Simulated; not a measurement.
**MnO3: a trial structure relaxed**

Aim: relax MnO3 from this start, BiF3 (D0_3) type (Fm-3m, No. 225), and see where it ends.

Program: an electronic-structure code. Level of theory: DFT PBE, scalar-relativistic, plane waves, PAW. These are calculated values, not measurements.

### 1 The system as given

Symmetry: Fm-3m, No. 225, cubic system. Conventional cell: a = 5.462 Å, b = 5.462 Å, c = 5.462 Å, α = 90.00°, β = 90.00°, γ = 90.00°. Around Mn (site symmetry m-3m) lie 8 O at 2.37 Å. O (site symmetry m-3m) has 8 O at 2.37 Å as nearest neighbours. O (site symmetry -43m) has 4 Mn at 2.37 Å and 4 O at 2.37 Å as nearest neighbours.

Structure file:

```
CELL_PARAMETERS angstrom
0.00000 2.73116 2.73116
2.73116 0.00000 2.73116
2.73116 2.73116 0.00000
ATOMIC_POSITIONS crystal
Mn 0.00000 0.00000 0.00000
O 0.50000 0.50000 0.50000
O 0.25000 0.25000 0.25000
O 0.75000 0.75000 0.75000
```

This is candidate A: BiF3 (D0_3) type (Fm-3m, No. 225).

### 2 Probe: one point at the start (candidate A)

Input file input.yaml:

```yaml
crystal:
  lattice:
    - [0.0, 2.7311561733, 2.7311561733]
    - [2.7311561733, 0.0, 2.7311561733]
    - [2.7311561733, 2.7311561733, 0.0]
  atoms:
    - { symbol: Mn, position: [0.0, 0.0, 0.0], spin: 4.0 }
    - { symbol: O, position: [0.5, 0.5, 0.5] }
    - { symbol: O, position: [0.25, 0.25, 0.25] }
    - { symbol: O, position: [0.75, 0.75, 0.75] }
basis:
  ecutwfc: 420
kpoints:
  mp_grid: { grid: [6, 6, 6] }
hamiltonian:
  xc: pbe
scf:
  occupations: { method: gaussian, width: 0.1 }
  lower_state_search: "off"
output:
  forces: true
  stress: true
  eigenvalues: true
  populations: true
magnetization:
  spin_polarized: true
```

Launch:

```console
> dft run input.yaml --threads 1 --pin off --max-ram 2560MiB --backend cpu --events-out ev --progress --plain --runs-dir out
```

What it wrote:

```text
Warning: RAYON_NUM_THREADS=1 ignored (pool sized by the plan → 1); use --threads N
Engine: dft, aarch64-unknown-linux-gnu
Pseudopotentials: kind: paw
Pseudopotential: Mn, paw, valence charge 15, recommended cutoff 420 eV (normal), Mn.paw
Pseudopotential: O, paw, valence charge 6, recommended cutoff 420 eV (normal), O.paw
Functional definition: PBE
  parameter kappa = 0.804
  parameter beta = 0.06672455060314922
  exchange = pbe_x(kappa = kappa, mu = beta*pi^2/3)
  correlation = pbe_c(beta = beta)
Crystal: 4 atoms, lattice volume = 40.745 Å³
Basis set: ecut = 420 eV, 821 PW (Γ), exchange–correlation on 54×54×54 points (8 copies of the dense FFT grid, shifted against one another)
Bands: 23, of which v1, the nominal top of the filled ones, is band 17 counted from 1 (16 counted from 0)
Symmetry: 48 space group operations
Space group: Fm-3m (ITA 225), of the structure as read, at distance tolerance 3.4e-5 Å
Magnetic group: BNS 225.116 (UNI 1618), of the structure as read, at distance tolerance 3.4e-5 Å
k-points: 16 of 216
Non-local potential: Mn, projectors of the file, l = 0: 3, l = 1: 2, l = 2: 3, l = 3: 1
Non-local potential: O, projectors of the file, l = 0: 2, l = 1: 2, l = 2: 1
PAW form: soft (Blöchl's): semilocal exchange-correlation on the pseudo side does not see the compensation charge
PAW one-centre angular grid: Mn, 590 points (default); XC on 64 Gauss nodes
PAW one-centre angular grid: O, 110 points (default); XC on 64 Gauss nodes
Initial density: superposition of atomic densities (chi_scale 0.1, normalization cell, long waves kept (reshape's long-wave potential 0.00 eV rms))
Starting moments: Σ|m| = 4 μB on 1 of 4 sites
Initial wavefunctions: pseudopotential atomic-orbital guess
Functional: x = pbe(κ = 0.804, μ = 0.2195149727645171), c = pbe(β = 0.06672455060314922)
SCF iter   1: F=—  HF=-5610.101396 eV  |F-HF|=—  |Δ(HF+E_count)|=         —  Δρ=5.55e-1 (↑2.25e-1 ↓5.55e-1)  dr2=2.64e2  dr2_m=1.34e1  M=0.648 μB ∫|m|=0.687 μB  β_m=0.30  ethr=3.10e-3  ⟨swp⟩=4.4  Hψ=2655  notcnv=0
preconditioner: auto → Kerker (q_TF=auto, 2.634 Å⁻¹)  [metal: Δε(μ)=0.027 eV  Ē_g=10.358 eV  σ=0.100 eV  W_gap=0.15  n_scr=14 (ndim 8)  ℏωp=29.1 eV  f_vac=0.000  D(μ)=2.98/eV (n_scr^D=26)]
spin=Collinear: Kerker preconditioning applied to the charge; magnetization (m = ρ↑ − ρ↓) channel mixes plain (no charge-response kernel on spin).
SCF iter   2: F=—  HF=-5610.268539 eV  |F-HF|=—  |Δ(HF+E_count)|=   1.67e-1  Δρ=4.53e-1 (↑4.53e-1 ↓2.07e-1)  dr2=1.62e2  dr2_m=9.01e0  M=1.000 μB ∫|m|=1.324 μB  β_m=0.30  ethr=3.10e-3  ⟨swp⟩=4.0  Hψ=2213  notcnv=0  defer=38
SCF iter   3: F=—  HF=-5592.075317 eV  |F-HF|=—  |Δ(HF+E_count)|=    1.82e1  Δρ=9.38e-2 (↑9.38e-2 ↓7.97e-2)  dr2=8.05e0  dr2_m=6.39e-1  M=2.292 μB ∫|m|=4.315 μB  β_m=0.30  ethr=3.10e-3  ⟨swp⟩=4.0  Hψ=1973  notcnv=0  defer=34
SCF iter   4: F=—  HF=-5591.709846 eV  |F-HF|=—  |Δ(HF+E_count)|=   3.65e-1  Δρ=4.13e-2 (↑4.13e-2 ↓3.48e-2)  dr2=5.33e-1  dr2_m=4.28e-1  M=2.660 μB ∫|m|=4.873 μB  β_m=0.30  ethr=3.10e-3  ⟨swp⟩=2.3  Hψ=1378  notcnv=0  defer=34
Mixer restart at iter 4: flushing history
spin-set hold released at iteration 4 (the charge has settled, or the pull on large starting moments outlasts its swing): the magnetisation degrees of freedom join the quasi-Newton model from the next iteration; the mixer history was flushed
SCF iter   5: F=—  HF=-5591.809453 eV  |F-HF|=—  |Δ(HF+E_count)|=   9.96e-2  Δρ=5.16e-2 (↑3.95e-2 ↓5.16e-2)  dr2=4.68e-1  dr2_m=6.36e-1  M=1.954 μB ∫|m|=5.419 μB  β_m=0.54  ethr=1.61e-3  ⟨swp⟩=2.2  Hψ=1116  notcnv=0  defer=29
SCF iter   6: F=—  HF=-5592.159751 eV  |F-HF|=—  |Δ(HF+E_count)|=   3.50e-1  Δρ=6.60e-2 (↑6.60e-2 ↓2.33e-2)  dr2=1.73e0  dr2_m=6.03e-1  M=1.936 μB ∫|m|=5.865 μB  β_m=0.32  ethr=1.42e-3  ⟨swp⟩=2.6  Hψ=1288  notcnv=0  defer=29
SCF iter   7: F=—  HF=-5592.461211 eV  |F-HF|=—  |Δ(HF+E_count)|=   3.01e-1  Δρ=4.68e-2 (↑3.39e-2 ↓4.68e-2)  dr2=5.12e-1  dr2_m=5.02e-1  M=1.000 μB ∫|m|=6.672 μB  β_m=0.58  ethr=1.42e-3  ⟨swp⟩=2.0  Hψ=1085  notcnv=0  defer=32
SCF iter   8: F=—  HF=-5592.680095 eV  |F-HF|=—  |Δ(HF+E_count)|=   2.19e-1  Δρ=2.77e-2 (↑2.77e-2 ↓5.61e-3)  dr2=2.34e-1  dr2_m=9.14e-2  M=1.000 μB ∫|m|=7.183 μB  β_m=0.63  ethr=1.42e-3  ⟨swp⟩=2.4  Hψ=1191  notcnv=0  defer=35
SCF iter   9: F=—  HF=-5592.715522 eV  |F-HF|=—  |Δ(HF+E_count)|=   3.54e-2  Δρ=2.23e-2 (↑2.23e-2 ↓8.50e-3)  dr2=3.22e-1  dr2_m=3.49e-2  M=1.000 μB ∫|m|=7.374 μB  β_m=0.82  ethr=7.10e-4  ⟨swp⟩=2.0  Hψ=1072  notcnv=0  defer=40
SCF iter  10: F=—  HF=-5592.695935 eV  |F-HF|=—  |Δ(HF+E_count)|=   1.96e-2  Δρ=1.18e-2 (↑1.18e-2 ↓9.79e-3)  dr2=1.43e-1  dr2_m=1.56e-2  M=1.000 μB ∫|m|=7.418 μB  β_m=0.91  ethr=7.10e-4  ⟨swp⟩=2.0  Hψ=818  notcnv=0  defer=40
SCF iter  11: F=—  HF=-5592.686335 eV  |F-HF|=—  |Δ(HF+E_count)|=   9.60e-3  Δρ=6.58e-3 (↑5.81e-3 ↓6.58e-3)  dr2=4.09e-2  dr2_m=6.81e-3  M=1.000 μB ∫|m|=7.398 μB  β_m=0.57  ethr=4.32e-4  ⟨swp⟩=1.8  Hψ=804  notcnv=0  defer=40
SCF iter  12: F=—  HF=-5592.685266 eV  |F-HF|=—  |Δ(HF+E_count)|=   1.07e-3  Δρ=3.57e-3 (↑2.79e-3 ↓3.57e-3)  dr2=9.89e-3  dr2_m=2.10e-3  M=1.000 μB ∫|m|=7.372 μB  β_m=0.78  ethr=1.24e-4  ⟨swp⟩=1.0  Hψ=720  notcnv=0  defer=41
SCF iter  13: F=—  HF=-5592.685570 eV  |F-HF|=—  |Δ(HF+E_count)|=   3.04e-4  Δρ=1.36e-3 (↑1.36e-3 ↓6.52e-4)  dr2=4.07e-4  dr2_m=3.38e-4  M=1.000 μB ∫|m|=7.353 μB  β_m=0.89  ethr=3.00e-5  ⟨swp⟩=1.1  Hψ=713  notcnv=0  defer=41
SCF iter  14: F=—  HF=-5592.685641 eV  |F-HF|=—  |Δ(HF+E_count)|=   7.11e-5  Δρ=4.99e-4 (↑4.99e-4 ↓1.86e-4)  dr2=1.14e-4  dr2_m=2.89e-5  M=1.000 μB ∫|m|=7.351 μB  β_m=0.79  ethr=1.23e-6  ⟨swp⟩=2.0  Hψ=1077  notcnv=0  defer=43
SCF iter  15: F=—  HF=-5592.685635 eV  |F-HF|=—  |Δ(HF+E_count)|=   5.57e-6  Δρ=9.91e-5 (↑9.91e-5 ↓6.63e-5)  dr2=8.62e-6  dr2_m=4.69e-7  M=1.000 μB ∫|m|=7.352 μB  β_m=0.90  ethr=3.46e-7  ⟨swp⟩=1.7  Hψ=868  notcnv=0  defer=43
SCF iter  16: F=—  HF=-5592.685677 eV  |F-HF|=—  |Δ(HF+E_count)|=   4.21e-5  Δρ=2.75e-5 (↑2.75e-5 ↓1.72e-5)  dr2=5.04e-7  dr2_m=7.74e-8  M=1.000 μB ∫|m|=7.352 μB  β_m=0.95  ethr=2.61e-8  ⟨swp⟩=1.0  Hψ=694  notcnv=0  defer=43
iter 17 met the thresholds in force, and the SCF goes on: an eigenvalue changes by 1.23 meV, over its tolerance of 0.50 meV (output.eigenvalues, Limitations)
SCF iter  17: F=-5592.685677 eV  HF=-5592.685677 eV  |F-HF|=5.23e-8  |Δ(HF+E_count)|=   5.17e-9  Δρ=1.02e-5 (↑1.02e-5 ↓1.86e-6)  dr2=5.38e-8  dr2_m=7.38e-9  M=1.000 μB ∫|m|=7.352 μB  β_m=0.87  ethr=3.03e-10  ⟨swp⟩=6.5  Hψ=3096  notcnv=0
SCF iter  18: F=-5592.685677 eV  HF=-5592.685677 eV  |F-HF|=3.72e-10  |Δ(HF+E_count)|=   5.43e-9  Δρ=1.03e-6 (↑1.03e-6 ↓4.50e-7)  dr2=7.73e-10  dr2_m=8.97e-11  M=1.000 μB ∫|m|=7.352 μB  ethr=1.63e-10  ⟨swp⟩=2.0  Hψ=2159  notcnv=0
SCF 1 converged in 18 iterations: F = -5592.685677 eV  dr2 = 7.73e-10
SCF converged after 18 iterations
an eigenvalue changed by more than its tolerance at an iteration that met the thresholds in force, so the SCF went on 1 time: the last check found none over its tolerance
Magnetization: 1.0000 μB (17.0000 up, 16.0000 down)
Absolute magnetization: 7.3521 μB (∫|ρ↑−ρ↓|, with the PAW one-centre terms)
Spin contamination: 2.8529 ħ² per cell (⟨S²⟩ above its minimum at these occupations)
Per-site moments (μB) at R_I (Å): [(3.8688396646838155, 0.9756658839594542), (-1.4755731094919822, 0.975665883959454), (-0.8246610309238859, 0.9756658839594542), (-0.8246610309238852, 0.975665883959454)]
Free energy (F): -5592.685677 eV
Harris-Foulkes:  -5592.685677 eV  (|F-HF|=3.72e-10)
Internal energy: -5592.673323 eV  (E = F + TS)
E sigma→0 (E₀):  -5592.679500 eV
Entropy (-TS):   -0.012355 eV (-3.089 meV/atom)
Fermi energy:    7.957152 eV
--- Per-component energies (eV) ---
  E_band       = -341.865225
  E_kinetic    = 800.730871
  E_local      = -2846.701879  (includes V_loc(G=0)·N_el)
  E_nonlocal   = 394.443637
  E_hartree    = 1065.696587
  E_xc         = -325.629255
  E_vxc        = -415.266405  (∫ρ·V_xc dr)
  E_paw        = -1774.108613  (= ΣΔE_a)
  E_vpaw       = -406.471765  (= ΣTr[D̂ρ^β])
  E_aug_tail   = 0.006813  (compensation charges beyond the density's cutoff)
  E_ewald      = -2907.111483
  E_smearing   = -0.012355  (= −TS)
  E_closure    = 0.000000  (closes the sum)
  Σ components = -5592.685677   (vs F -5592.685677, Δ=0.00e0)
--- Forces (eV/Å), atoms counted from 1 ---
  atom   1  Mn    -0.00000000     0.00000000     0.00000000
  atom   2  O      0.00000000    -0.00000000     0.00000000
  atom   3  O      0.00000000    -0.00000000    -0.00000000
  atom   4  O      0.00000000     0.00000000    -0.00000000
  max |Σ_I F_I| component: 3.32e-18 eV/Å
--- Stress (GPa, compression-positive) ---
      -16.777400       0.000000      -0.000000
        0.000000     -16.777400      -0.000000
        0.000000       0.000000     -16.777400
  P = ⅓ Tr σ = -16.7774 GPa (-167.774 kbar)
--- Band table (eV; the first three rows and the last of 32) ---
  k-point 0 ↑: bands = ["-73.8629", "-42.5438", "-42.5438", "-42.5438", "-10.4603", "-7.4265", "-6.1930", "3.5493", "3.5493", "3.5493", "5.3326", "5.3326", "6.1041", "6.1041", "6.1041", "8.1410", "8.1410", "8.1410", "8.3458", "8.3458", "8.3458", "13.0828", "20.5420"]
  k-point 1 ↑: bands = ["-73.8629", "-42.5448", "-42.5439", "-42.5439", "-10.2431", "-7.5717", "-6.3677", "3.5950", "3.5950", "3.6828", "5.0103", "5.0103", "6.4946", "6.4946", "6.5813", "6.7753", "7.5666", "7.5666", "8.7665", "8.8483", "8.8483", "14.0305", "20.2243"]
  k-point 2 ↑: bands = ["-73.8628", "-42.5469", "-42.5443", "-42.5443", "-9.6557", "-8.0010", "-6.7290", "3.5590", "3.5590", "4.1987", "4.9942", "4.9942", "5.3192", "6.5616", "6.5616", "7.1482", "7.1482", "7.3493", "8.6969", "9.3298", "9.3298", "15.3727", "19.8690"]
  k-point 15 ↓: bands = ["-69.3572", "-38.1268", "-38.1248", "-38.1239", "-10.3094", "-9.8656", "-9.5938", "1.8068", "2.7607", "3.8252", "4.0284", "5.9630", "6.3137", "6.5120", "6.6165", "6.7274", "9.8384", "9.8959", "9.9614", "10.1065", "10.2444", "16.5049", "20.1554"]
--- Löwdin populations: 4 sites ---
  site symbol       q [e]    m [muB]
     0     Mn     13.5459     4.1737
     1      O      6.2652    -1.5237
     2      O      6.5362    -0.8484
     3      O      6.5362    -0.8484
  spilling = 0.003532 (of n_electrons = 33.000000)
```

It took 4.3 s on 1 thread of Arm Neoverse V1, shared host; peak memory 0.29 GiB.

Site by site:

| atom | moment in the atom's sphere (μB) | Löwdin electrons |
| --- | --- | --- |
| Mn1 | 3.87 | 13.55 |
| O2 | -1.48 | 6.27 |
| O3 | -0.82 | 6.54 |
| O4 | -0.82 | 6.54 |

From the probe: pressure -16.8 GPa, largest force 0.00 eV/Å, gap on this mesh none (metal). With stress or forces this large, a rough relaxation on a coarse mesh goes ahead of the careful one.

[end of part 1 of 4]
